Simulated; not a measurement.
**C2H7FSi2: ladder of methods at one geometry from a Python script**

How do the methods compare on C2H7FSi2, in result and in cost? A script is to give a ladder of methods at one geometry; the system is C2H7FSi2. SMILES: C=C([SiH3])[SiH2]F.

All numbers are computed with an electronic-structure code through its Python package. The levels of theory stand in the script.

## 1. The structure

Bond lengths: C1–C2 1.313 Å, C2–Si3 1.822 Å, C2–Si4 1.866 Å, Si4–F5 1.639 Å, C1–H6 1.168 Å, C1–H7 1.058 Å, Si3–H8 1.455 Å, Si3–H9 1.523 Å, Si3–H10 1.514 Å, Si4–H11 1.493 Å, Si4–H12 1.430 Å. Angles (14 of 18 angles, heavy atoms first): C1–C2–Si3 123.1°, C1–C2–Si4 129.4°, Si3–C2–Si4 107.5°, C2–Si4–F5 105.4°, C2–C1–H6 118.9°, C2–C1–H7 127.0°, C2–Si3–H8 112.9°, C2–Si3–H9 109.5°, C2–Si3–H10 110.3°, C2–Si4–H11 108.3°, C2–Si4–H12 113.1°, F5–Si4–H11 104.8°, F5–Si4–H12 110.3°, H6–C1–H7 114.1°.

The script holds or builds the structure itself.

## 2. The code

The input, c2h7fsi2.py:

```python
'''C2H7FSi2 at several levels of theory.'''

from pathlib import Path
import argparse

import dft as az
import numpy as np

parser = argparse.ArgumentParser(description='C2H7FSi2 at several levels of theory.')
parser.add_argument('--basis', required=True, help='basis')
args = parser.parse_args()


def main() -> None:
    geometry_ang = [
        ('C', (-1.0521, 0.3528, 1.3266)),
        ('C', (-0.2665, 0.0801, 0.3106)),
        ('Si', (0.8755, -1.3389, 0.2904)),
        ('Si', (-0.026, 1.0178, -1.2843)),
        ('F', (-1.1317, 2.2268, -1.2503)),
        ('H', (-1.7693, 1.2712, 1.2537)),
        ('H', (-1.1261, -0.1829, 2.236)),
        ('H', (0.636, -2.2431, -0.824)),
        ('H', (0.7933, -2.0762, 1.6202)),
        ('H', (2.3076, -0.8588, 0.1932)),
        ('H', (-0.4553, 0.1402, -2.4132)),
        ('H', (1.2916, 1.5558, -1.4248)),
    ]
    c2h7fsi2 = az.Crystal.molecule()
    for symbol, xyz in geometry_ang:
        c2h7fsi2 = c2h7fsi2.atom(symbol, xyz)

    base = c2h7fsi2.calculation().basis(gaussian=args.basis)

    print('functional    E (Ha)        dipole (D)   HOMO (eV)  LUMO (eV)')
    for name in ['r2scan0', 'cam_b3lyp', 'revpbe', 'b3lyp', 'hf']:
        data = base.functional(name).forces().orbitals().run(threads=1, pin='off', runs_dir='runs').report
        lines = Path(data['orbitals_path']).read_text().splitlines()
        field_of = lambda key: [line.split('=')[1].strip() for line in lines if line.startswith(key)]
        orbitals = [(27.211386 * float(e), s, float(n)) for e, s, n in zip(field_of('Ene='), field_of('Spin='), field_of('Occup='))]
        homo = max(e for e, _, n in orbitals if n > 0.5)
        lumo = min(e for e, _, n in orbitals if n < 0.5)
        dipole = 4.803205 * np.linalg.norm(data['charge_distribution']['dipole_moment_e_ang'])
        print(f'{name:10s} {data["free_energy_ev"] / 27.211386246:14.6f} {dipole:9.3f} {homo:11.3f} {lumo:10.3f}')


if __name__ == '__main__':
    main()
```

## 3. Running it

On the command line:

```
$ python c2h7fsi2.py --basis def2-SVP
```

Output:

```text
functional    E (Ha)        dipole (D)   HOMO (eV)  LUMO (eV)
r2scan0       -758.767984     0.998      -8.356     -0.856
cam_b3lyp     -758.876714     0.952      -9.461      0.364
revpbe        -758.755420     0.823      -6.835     -1.817
b3lyp         -758.985317     0.926      -7.916     -1.053
hf            -756.813847     1.116     -10.845      2.969
```

It took 26 s on 1 thread of Arm Neoverse V2, shared host; peak memory 0.35 GiB.

Lines on the test bed's own set-up are left out of the output.

A comment line of the script is reworded here; the code is as run.

## 4. The engine's runs

The 5 runs, in the order started:

| run | functional | energy (eV) | SCF cycles | CPU time (s) |
| --- | --- | --- | --- | --- |
| 1 | r2scan0 | -20647.1287 | 18 | 8.8 |
| 2 | cam_b3lyp | -20650.0874 | 18 | 5.7 |
| 3 | revpbe | -20646.7868 | 18 | 3.7 |
| 4 | b3lyp | -20653.0426 | 18 | 5.1 |
| 5 | hf | -20593.9539 | 11 | 2 |

Totals hang on method, basis and potentials, so only like runs compare.

The fields below are those of run 1.

## 5. The molecule's orbitals and density

Orbitals, density, ELF and potential are computed afterwards from the orbital file.

Frontier orbitals at r2SCAN0/def2-SVP, with the share of their density that lies nearest to each atom:

| orbital | energy (eV) | lies on |
| --- | --- | --- |
| HOMO-1 | -8.61 | C2 36 %; C1 26 %; H8 7 % |
| HOMO | -8.36 | C2 37 %; C1 10 %; H6 9 % |
| LUMO | -0.86 | C1, C2 about 32 % each; H7 9 %; H6 7 % |

ELF in a plane through or near 8 of the atoms.

Values, 10 rows by 14 columns:
```
0.00 0.00 0.00 0.00 0.00 0.00 0.00 0.00 0.00 0.00 0.00 0.00 0.00 0.00
0.00 0.00 0.00 0.00 0.00 0.07 0.05 0.00 0.05 0.01 0.00 0.00 0.00 0.00
0.00 0.00 0.00 0.00 0.50 0.99 0.92 0.42 0.99 0.93 0.00 0.00 0.00 0.00
0.00 0.00 0.00 0.04 0.02 0.86 0.90 0.50 0.96 0.43 0.03 0.14 0.00 0.00
0.00 0.00 0.41 0.83 0.71 0.11 0.60 0.41 0.44 0.42 1.00 1.00 0.59 0.00
0.00 0.00 0.48 0.82 0.53 0.49 0.91 0.77 0.18 0.38 0.99 0.99 0.51 0.00
0.00 0.00 0.00 0.04 0.15 0.12 0.12 0.09 0.17 0.14 0.17 0.07 0.01 0.00
0.00 0.00 0.00 0.02 0.12 0.19 0.06 0.02 0.17 0.18 0.04 0.01 0.00 0.00
0.00 0.00 0.00 0.00 0.00 0.01 0.00 0.00 0.01 0.01 0.00 0.00 0.00 0.00
0.00 0.00 0.00 0.00 0.00 0.00 0.00 0.00 0.00 0.00 0.00 0.00 0.00 0.00
```
The map spans 10.8 Å across and 9.9 Å up, centred on the molecule. Atoms in the plane (x, y in Å): C1 (0.0, 1.7), C2 (0.0, 0.4), Si3 (1.5, -0.6), Si4 (-1.5, -0.7), F5 (-2.8, 0.3), H6 (-1.0, 2.3), H7 (0.9, 2.3), H9 (2.7, 0.3).

On the surface of density 0.002 e/bohr³ the electrostatic potential runs from -1.14 V near F5 to 1.32 V near H12.

## 6. What came out

| quantity | value |
| --- | --- |
| runs compared | 5 |
| HOMO-LUMO gap of the mean field (r2SCAN0/def2-SVP) | 7.50 eV |

What this shows: All 5 runs converged, in 11 to 18 cycles. The geometry is a force-field or estimated start, not a minimum of this method, and the basis set is short of its limit. A lower total doesn't mark the better method: functionals have no common bound, and MP2 and coupled cluster aren't variational. b3lyp holds the VWN-RPA fit, as in Gaussian; the form of ORCA and Turbomole is b3lyp5. Levels such as HOMO and LUMO are orbital energies: with these approximate functionals they aren't the ionisation energy and electron affinity, and their gap isn't the fundamental gap.
